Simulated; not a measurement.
# BH3W16: the cost of one run

Computed with an electronic-structure code (DFT PBE+D3(BJ), scalar-relativistic, plane waves, PAW, unless a step's input says otherwise).

The COD cell was measured well above room temperature, so it is larger than a cold one.

## Step 1: The starting structure

It takes space group P1 (No. 1, triclinic). The conventional cell has a = 5.533 Å, b = 5.533 Å, c = 26.183 Å, α = 90.00°, β = 90.00°, γ = 109.47°. Around W (site symmetry 1) lie 6 W at 2.77 Å. W (site symmetry 1) has 8 W at 2.77 Å as nearest neighbours. Only part of the 20 independent sites is listed.

Coordinates:

```xyz
20
Lattice="5.5332 0.0000 0.0000 -1.8444 5.2168 0.0000 0.0000 0.0000 26.1834" Properties=species:S:1:pos:R:3 pbc="T T T"
W     0.9222    1.3042    8.5000
W     0.0000    3.9126    8.5000
W     3.6888    1.3042    8.5000
W     2.7666    3.9126    8.5000
W     0.0000    0.0000   10.7589
W    -0.9222    2.6084   10.7589
W     2.7666    0.0000   10.7589
W     1.8444    2.6084   10.7589
W     0.9222    1.3042   13.0178
W     0.0000    3.9126   13.0178
W     3.6888    1.3042   13.0178
W     2.7666    3.9126   13.0178
W     0.0000    0.0000   15.2768
W    -0.9222    2.6084   15.2768
W     2.7666    0.0000   15.2768
W     1.8444    2.6084   15.2768
B    -0.6148    4.3473   17.4768
H    -0.6047    3.1754   17.6834
H     0.3950    4.9420   17.6834
H    -1.6347    4.9245   17.6834
```

Slab cut from the bulk at the bulk's listed lattice constants, lower half held.

## Step 2: Relaxing the atoms

Input file input.yaml:

```yaml
crystal:
  lattice:
    - [5.5332095, 0.0, 0.0]
    - [-1.84440316, 5.21675996, 0.0]
    - [0.0, 0.0, 26.1834115028]
  atoms:
    - { symbol: W, position: [0.25, 0.25, 0.3246330219] }
    - { symbol: W, position: [0.25, 0.75, 0.3246330219] }
    - { symbol: W, position: [0.75, 0.25, 0.3246330219] }
    - { symbol: W, position: [0.75, 0.75, 0.3246330219] }
    - { symbol: W, position: [0.0, 0.0, 0.4109060956] }
    - { symbol: W, position: [0.0, 0.5, 0.4109060956] }
    - { symbol: W, position: [0.5, 0.0, 0.4109060956] }
    - { symbol: W, position: [0.5, 0.5, 0.4109060956] }
    - { symbol: W, position: [0.25, 0.25, 0.4971791693] }
    - { symbol: W, position: [0.25, 0.75, 0.4971791693] }
    - { symbol: W, position: [0.75, 0.25, 0.4971791693] }
    - { symbol: W, position: [0.75, 0.75, 0.4971791693] }
    - { symbol: W, position: [0.0, 0.0, 0.583452243] }
    - { symbol: W, position: [0.0, 0.5, 0.583452243] }
    - { symbol: W, position: [0.5, 0.0, 0.583452243] }
    - { symbol: W, position: [0.5, 0.5, 0.583452243] }
    - { symbol: B, position: [0.1666666667, 0.8333333333, 0.6674749075] }
    - { symbol: H, position: [0.0936115323, 0.6086962443, 0.6753669781] }
    - { symbol: H, position: [0.387168101, 0.9473272325, 0.6753669781] }
    - { symbol: H, position: [0.0192203666, 0.9439765233, 0.6753669781] }
basis:
  ecutwfc: 600.0
  fft_grid_basis: typed
kpoints:
  mp_grid: { grid: [5, 5, 1] }
hamiltonian:
  xc: pbe
  dispersion: d3bj
  pseudopotentials: { kind: paw }
scf:
  occupations: { method: gaussian, width: 0.1 }
output:
  forces: true
  eigenvalues: true
efield:
  axis: 3
  dipole_correction: true
  ramp_width: 0.04
relax:
  adjacent_minimum: "off"
  f_tol: 0.04
  max_steps: 40
  constraints: [{ sites: [0, 1, 2, 3, 4, 5, 6, 7] }]
```

Run with:

```sh
dft run input.yaml --threads 4 --pin off --max-ram 8847MiB --backend cpu --events-out ev --progress --plain --runs-dir out
```

Q: Estimate wall time and peak memory on 4 threads of Arm Neoverse V2, shared host.

About 9.5 min, with a peak of 4.2 GiB.
